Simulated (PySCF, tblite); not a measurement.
# C3H11BSSi: geometry, infrared bands and NMR shifts

Wanted: the infrared bands and NMR shifts of C3H11BSSi (`CB(C)C[SiH2]S`), by calculation.

Computed with tblite 0.8.0 and PySCF 2.14.0, with density-fitted response routines of our own, on a single molecule in the gas phase. Atoms are numbered from 0 throughout.

## Step 1: The molecule as given

17 atoms, charge 0, multiplicity 1; geometry from: force field or distance geometry start.

Bonds of the start (Å): C0–B1 1.59, B1–C2 1.58, B1–C3 1.60, C3–Si4 1.88, Si4–S5 2.15, C0–H6 1.12, C0–H7 1.11, C0–H8 1.11, C2–H9 1.12, C2–H10 1.11, C2–H11 1.12, C3–H12 1.12, C3–H13 1.09, Si4–H14 1.46, Si4–H15 1.47, S5–H16 1.41.

## Step 2: Optimising the geometry with GFN2-xTB

The job: settings as JSON, then the geometry in Å.

```
{"job": {"kind": "relax", "xc": "GFN2-xTB", "basis": "xTB"}, "charge": 0, "multiplicity": 1}
C     -0.803800    -1.208900     1.027500
B     -0.811700     0.029000     0.029000
C     -2.139000     0.582700    -0.614300
C      0.490700     0.219600    -0.878100
Si     1.790300     1.066400     0.186100
S      2.859400    -0.516700     1.167800
H     -1.726100    -1.835900     0.901600
H      0.057700    -1.884000     0.828800
H     -0.692700    -0.917500     2.094100
H     -1.865800     1.526200    -1.147300
H     -2.949400     0.747000     0.126800
H     -2.446000    -0.139600    -1.414900
H      0.820200    -0.826900    -1.100000
H      0.300700     0.805300    -1.775600
H      1.196600     1.999800     1.145000
H      2.650500     1.793600    -0.761900
H      3.261300    -1.428200     0.175600
```

Started as:

```sh
$ OMP_NUM_THREADS=1 python probes_run.py task.json out
```

This one command runs all jobs of the session in turn.

Output:

```text
step      E/eV     max force
  0    -496.00231    1.747
  1    -496.18147    1.356
  2    -496.33229    0.743
  3    -496.36985    0.679
  4    -496.43017    0.496
  5    -496.45864    0.527
  6    -496.51313    0.468
  7    -496.54066    0.330
  8    -496.56031    0.276
  9    -496.56913    0.238
 10    -496.57917    0.262
 11    -496.58708    0.305
 12    -496.59401    0.259
 13    -496.60154    0.192
 14    -496.60913    0.209
 15    -496.61477    0.202
 16    -496.61841    0.144
 17    -496.62100    0.115
 18    -496.62346    0.114
 19    -496.62568    0.099
 20    -496.62734    0.077
 21    -496.62871    0.081
 22    -496.63005    0.081
 23    -496.63125    0.079
 24    -496.63213    0.072
 25    -496.63268    0.056
 26    -496.63311    0.053
 27    -496.63357    0.067
 28    -496.63406    0.069
 29    -496.63461    0.058
 30    -496.63526    0.074
 31    -496.63599    0.070
 32    -496.63662    0.060
 33    -496.63704    0.053
 34    -496.63735    0.052
 35    -496.63774    0.060
 36    -496.63827    0.062
 37    -496.63879    0.061
 38    -496.63914    0.053
 39    -496.63936    0.037
 40    -496.63960    0.044
 41    -496.63994    0.060
 42    -496.64039    0.057
 43    -496.64094    0.063
 44    -496.64160    0.070
 45    -496.64247    0.074
 46    -496.64355    0.107
 47    -496.64460    0.098
 48    -496.64539    0.050
 49    -496.64594    0.055
 50    -496.64646    0.060
 51    -496.64703    0.062
 52    -496.64749    0.051
 53    -496.64778    0.036
 54    -496.64803    0.041
 55    -496.64837    0.050
 56    -496.64888    0.056
 57    -496.64950    0.069
 58    -496.65007    0.055
 59    -496.65050    0.060
 60    -496.65087    0.057
 61    -496.65130    0.051
 62    -496.65184    0.069
 63    -496.65251    0.070
 64    -496.65329    0.060
 65    -496.65419    0.069
 66    -496.65526    0.097
 67    -496.65650    0.071
 68    -496.65789    0.106
 69    -496.65934    0.086
 70    -496.66042    0.062
 71    -496.66117    0.054
 72    -496.66219    0.075
 73    -496.66358    0.109
 74    -496.66542    0.102
 75    -496.66720    0.115
 76    -496.66830    0.148
 77    -496.66990    0.095
 78    -496.67118    0.057
 79    -496.67221    0.057
 80    -496.67277    0.047
 81    -496.67304    0.048
 82    -496.67327    0.038
 83    -496.67351    0.036
 84    -496.67374    0.033
 85    -496.67397    0.035
 86    -496.67423    0.041
 87    -496.67454    0.043
 88    -496.67490    0.049
 89    -496.67525    0.055
 90    -496.67557    0.051
 91    -496.67583    0.041
 92    -496.67604    0.038
 93    -496.67622    0.032
 94    -496.67636    0.037
 95    -496.67647    0.029
 96    -496.67659    0.031
 97    -496.67673    0.027
 98    -496.67694    0.035
 99    -496.67717    0.040
100    -496.67739    0.035
101    -496.67752    0.021
102    -496.67761    0.023
103    -496.67772    0.030
104    -496.67791    0.046
105    -496.67821    0.053
106    -496.67858    0.054
107    -496.67894    0.055
108    -496.67922    0.042
109    -496.67951    0.050
110    -496.67991    0.065
111    -496.68063    0.090
112    -496.68198    0.126
113    -496.68391    0.156
114    -496.68533    0.208
115    -496.68158    0.282
116    -496.68768    0.077
117    -496.68822    0.073
118    -496.68871    0.029
119    -496.68891    0.030
120    -496.68901    0.027
121    -496.68920    0.033
122    -496.68931    0.033
123    -496.68943    0.021
124    -496.68953    0.022
125    -496.68961    0.017
126    -496.68968    0.014
127    -496.68973    0.013
128    -496.68977    0.012
129    -496.68979    0.012
130    -496.68981    0.010
```

The steps of the relaxation: (not every step is listed)

```
step  energy from step 0 (eV)  largest force (eV/Å)
   0                   0.0000                1.7470
   1                  -0.1792                1.3559
   2                  -0.3300                0.7430
   3                  -0.3675                0.6785
   4                  -0.4279                0.4965
   5                  -0.4563                0.5269
   6                  -0.5108                0.4676
   7                  -0.5383                0.3301
   8                  -0.5580                0.2756
  19                  -0.6234                0.0990
  30                  -0.6329                0.0744
  41                  -0.6376                0.0600
  52                  -0.6452                0.0505
  63                  -0.6502                0.0702
  74                  -0.6631                0.1019
  85                  -0.6717                0.0352
  96                  -0.6743                0.0312
 107                  -0.6766                0.0550
 118                  -0.6864                0.0286
 125                  -0.6873                0.0169
 126                  -0.6874                0.0143
 127                  -0.6874                0.0127
 128                  -0.6875                0.0122
 129                  -0.6875                0.0122
 130                  -0.6875                0.0100
```

Close pairs (by a distance rule), those that changed most:

```
  bond  before (Å)  after (Å)  change (Å)
S5–H16       1.406      1.325      -0.081
 C0–H6       1.122      1.087      -0.035
C2–H11       1.121      1.091      -0.030
 C2–H9       1.118      1.088      -0.029
C3–H12       1.119      1.091      -0.028
 B1–C3       1.599      1.571      -0.028
 C0–H7       1.112      1.088      -0.024
C3–Si4       1.881      1.905      +0.024
```

The next job starts from the end point, and lists it.

## Step 3: Infrared spectrum with GFN2-xTB

The job: settings as JSON, then the geometry in Å.

```
{"job": {"kind": "ir", "xc": "GFN2-xTB", "basis": "xTB"}, "charge": 0, "multiplicity": 1}
C     -0.788068    -1.555000     0.709160
B     -0.754697    -0.286954    -0.225817
C     -1.981587     0.702930    -0.275190
C      0.526565     0.028200    -1.078270
Si     1.732124     1.150271    -0.120842
S      2.372208     0.222499     1.718772
H     -1.790596    -1.865274     0.994305
H     -0.273784    -2.419698     0.293731
H     -0.264104    -1.306767     1.633968
H     -1.713283     1.714745    -0.572766
H     -2.523990     0.757876     0.666469
H     -2.697122     0.341443    -1.015224
H      1.074717    -0.870389    -1.367118
H      0.286217     0.566097    -1.995197
H      1.141258     2.396471     0.345735
H      2.939488     1.382016    -0.915394
H      2.707656    -0.946435     1.193768
```

Output:

```text
mode    cm-1     km/mol
  1      34.6      0.52
  2      51.0      1.52
  3      75.7      0.51
  4      91.9     22.52
  5     108.9      5.96
  6     120.1      4.08
  7     174.6     11.52
  8     295.5      0.81
  9     309.3      0.92
 10     372.3      3.11
 11     454.3     53.52
 12     489.5     45.37
 13     570.7      2.35
 14     647.8     46.43
 15     677.0     84.52
 16     708.7     13.82
 17     735.5     75.16
 18     761.5    205.94
 19     773.9     58.11
 20     774.3    170.07
 21     861.5    137.44
 22     871.9    110.49
 23     889.4      2.34
 24     996.1     69.51
 25    1108.6    136.82
 26    1169.6    264.50
 27    1186.2    114.21
 28    1386.7     42.87
 29    1391.8     18.49
 30    1463.5      0.27
 31    1483.4      3.22
 32    1489.2      0.73
 33    1496.6      0.81
 34    1502.9      1.13
 35    2253.1    298.62
 36    2328.1    187.78
 37    2466.7    117.68
 38    2965.1     38.78
 39    2986.9     20.93
 40    2988.7      9.98
 41    2993.7     40.13
 42    3020.9     38.06
 43    3023.9     39.24
 44    3029.8     19.74
 45    3036.3     44.74
```

Which atoms move in the most intense modes:

```
cm⁻¹  km/mol                                  atoms
 762   205.9                     H14 43 %, H15 40 %
 774   170.1  C3 20 %, H13 17 %, H12 17 %, H14 15 %
 862   137.4    B1 18 %, H7 14 %, H11 13 %, H9 11 %
1109   136.8            H13 39 %, H12 36 %, C3 22 %
1170   264.5                       B1 62 %, C3 10 %
2253   298.6                               H15 96 %
2328   187.8                               H14 96 %
2467   117.7                               H16 96 %
```

## Step 4: Shielding tensors: PBE0/pcSseg-1

Same as in step 3 but for these lines:

```diff
@@ -1,2 +1,2 @@
-{"job": {"kind": "ir", "xc": "GFN2-xTB", "basis": "xTB"}, "charge": 0, "multiplicity": 1}
+{"job": {"kind": "nmr", "xc": "PBE0", "basis": "pcSseg-1"}, "charge": 0, "multiplicity": 1}
 C     -0.788068    -1.555000     0.709160
```

Method: GIAO PBE0/pcSseg-1 NMR shielding, non-relativistic, gas phase.

Output:

```text
coarse grid: 14416 points
cycle   1  E = -832.9141328331  dE =  2.643e-01  |g| = 5.445e-01  |ddm| = 3.544e+00
cycle   2  E = -832.9001206951  dE =  1.401e-02  |g| = 5.923e-01  |ddm| = 1.093e+00
cycle   3  E = -832.9945378340  dE = -9.442e-02  |g| = 3.434e-02  |ddm| = 6.147e-01
cycle   4  E = -832.9948150408  dE = -2.772e-04  |g| = 1.974e-02  |ddm| = 6.812e-02
cycle   5  E = -832.9949225459  dE = -1.075e-04  |g| = 3.285e-03  |ddm| = 2.431e-02
cycle   6  E = -832.9949247190  dE = -2.173e-06  |g| = 1.416e-03  |ddm| = 4.771e-03
final grid: 127600 points
cycle   7  E = -833.0279084092  dE = -3.093e-05  |g| = 8.409e-03  |ddm| = 2.579e-02
cycle   8  E = -833.0279032849  dE =  5.124e-06  |g| = 9.394e-03  |ddm| = 1.605e-02
cycle   9  E = -833.0279263892  dE = -2.310e-05  |g| = 3.804e-04  |ddm| = 9.008e-03
cycle  10  E = -833.0279264236  dE = -3.448e-08  |g| = 1.510e-04  |ddm| = 5.803e-04
cycle  11  E = -833.0279264294  dE = -5.747e-09  |g| = 2.787e-05  |ddm| = 1.415e-04
cycle  12  E = -833.0279264296  dE = -1.694e-10  |g| = 6.901e-06  |ddm| = 3.375e-05
converged SCF energy = -833.0279264296

GIAO shielding tensors (ppm)
atom      isotropic    diamagn.    paramagn.     s11        s22        s33       span
  0 C      167.946     253.285     -85.340    147.679    170.295    185.864     38.184
  1 B       14.515     189.265    -174.750    -41.839    -36.361    121.746    163.584
  2 C      171.343     252.749     -81.406    154.310    172.703    187.018     32.709
  3 C      159.919     259.235     -99.316    136.434    166.808    176.515     40.081
  4 Si     382.637     879.532    -496.895    329.299    397.347    421.264     91.965
  5 S      742.626    1058.192    -315.566    646.797    699.463    881.619    234.823
  6 H       30.538      31.037      -0.499     26.532     29.109     35.974      9.442
  7 H       30.878      32.105      -1.227     26.800     30.176     35.659      8.859
  8 H       30.573      31.971      -1.398     25.947     30.033     35.738      9.791
  9 H       30.790      32.141      -1.351     26.949     30.621     34.800      7.851
 10 H       30.684      31.224      -0.540     27.291     29.242     35.518      8.227
 11 H       31.040      29.728       1.312     27.158     28.832     37.129      9.972
 12 H       30.465      33.746      -3.280     27.787     28.622     34.986      7.200
 13 H       30.397      32.807      -2.410     26.686     28.360     36.144      9.458
 14 H       27.127      29.381      -2.254     23.446     25.717     32.216      8.770
 15 H       26.435      28.198      -1.762     21.563     25.230     32.512     10.949
 16 H       31.949      31.829       0.119     24.722     28.575     42.548     17.826
```

It took 99 s on 1 thread of Intel Xeon at 2.50GHz, shared host; peak memory 0.78 GiB.

Shifts follow as δ = σ(reference) − σ, with reference shieldings (ppm) from runs at the same level and on the same kind of geometry: 1H TMS 31.72, 13C TMS 186.9, 29Si TMS 349.2, 11B BF3·OEt2 100.1, 33S CS2 504. The references are single molecules in the gas phase. Atoms listed in one row are averaged.

```
                   atoms                                environment  σ (ppm)  δ (ppm)  δ scaled to CDCl3
                      C3                 sp3 CH2 bonded to B and Si    159.9     27.0               24.4
                  C0, C2                  methyl carbon bonded to B    169.6     17.3               15.0
                H14, H15       hydrogen on a silicon bonded to C, S    26.78     4.94                  –
                H12, H13  hydrogen on an sp3 CH2 bonded to B and Si    30.43     1.29               1.32
H6, H7, H8, H9, H10, H11    hydrogen on a methyl carbon bonded to B    30.75     0.97               1.02
                     H16          hydrogen on a sulfur bonded to Si    31.95    -0.23                  –
                      B1                        boron bonded to 3 C     14.5     85.6                  –
                     Si4                silicon bonded to C, S, 2 H    382.6    -33.5                  –
                      S5                     sulfur bonded to Si, H      743     -239                  –
```

The scaled column applies a straight-line fit of computed shieldings to shifts measured in CDCl3, with any fitted terms for Cl, Br or S neighbours (root-mean-square error 0.16 ppm for H, 1.9 ppm for C).

Charges from the same density, by scheme (e):

```
 atoms  Mulliken    IAO  Hirshfeld  ESP fit
C0, C2     -0.49  -0.58      -0.20    -0.65
    B1      0.39   0.34       0.20     0.67
    C3     -0.72  -0.68      -0.23    -0.61
   Si4      0.54   0.71       0.33     0.52
    S5     -0.39  -0.33      -0.14    -0.43
```

Mayer bond orders: C0–B1 1.07, B1–C2 1.06, B1–C3 1.01, C3–Si4 0.90, Si4–S5 1.00.

Orbitals, density, ELF and potential are computed afterwards from the orbital file.

Frontier orbitals at PBE0/pcSseg-1, with the share of their density that lies nearest to each atom:

```
orbital  energy (eV)                                        lies on
   HOMO        -7.28                      S5 73 %; H16 8 %; H15 6 %
   LUMO        -0.58  B1 50 %; Si4 7 %; H8, H11, H15 about 6 % each
```

ELF in a plane through or near 5 of the atoms.

Ten even steps from '0' (0.00) to '9' (1.00):
```
0000000000000000000000000000
0000000000000000000000000000
0000000000000000000000000000
0000000000000000000000000000
0000015885000244237973000000
0000039998200588679998000000
0000149999400587389999000000
0001237886310267468973000000
0001234555310058852100000000
0000013577431211342000000000
0000013411044322885421000000
0000378535525225824653100000
0002799813133003724665200000
0002799743541005997554100000
0000243224530008999310000000
0000000001210007998200000000
0000000000000000331000000000
0000000000000000000000000000
0000000000000000000000000000
0000000000000000000000000000
```
The map spans 11.4 Å across and 9.5 Å up, centred on the molecule. Atoms in the plane (x, y in Å): C2 (1.8, -1.0), Si4 (-1.9, -0.8), H6 (2.1, 1.8), H9 (1.4, -2.0), H16 (-2.5, 1.8).

On the surface of density 0.002 e/bohr³ the electrostatic potential runs from -0.97 V near S5 to 1.31 V near H16.

## Step 5: Results

| quantity | value |
| --- | --- |
| strongest single infrared mode (GFN2-xTB) | 2253 cm⁻¹, 299 km/mol |
| zero-point energy (GFN2-xTB) | 80.9 kcal/mol |
| 13C shifts against TMS (PBE0/pcSseg-1, means over atoms taken as alike) | 27.0, 17.3 ppm |
| 1H shifts against TMS (PBE0/pcSseg-1, means over atoms taken as alike) | 4.94, 1.29, 0.97, -0.23 ppm |
| 11B shifts against BF3·OEt2 (PBE0/pcSseg-1) | 85.6 ppm |
| 29Si shifts against TMS (PBE0/pcSseg-1) | -33.5 ppm |
| 33S shifts against CS2 (PBE0/pcSseg-1) | -239 ppm |
| surface potential, least and greatest | -0.97 V and 1.31 V |

What this shows: The optimisation took 130 steps and gained 0.688 eV; among the close pairs (by a distance rule), S5–H16 changed most, from 1.406 to 1.325 Å. All 45 modes are real, so the xTB geometry is a minimum. The strongest single mode, at 2253 cm⁻¹, moves mainly H15. Unscaled tight-binding wavenumbers are off by several per cent, some by more. Its intensities can rank the bands wrongly. At PBE0/pcSseg-1: Shielding is most anisotropic at S5 (span 235 ppm, paramagnetic term -316 ppm). By nearest atom (PBE0/pcSseg-1), the HOMO sits on S5 73 %; H16 8 % and the LUMO on B1 50 %; Si4 7 %.
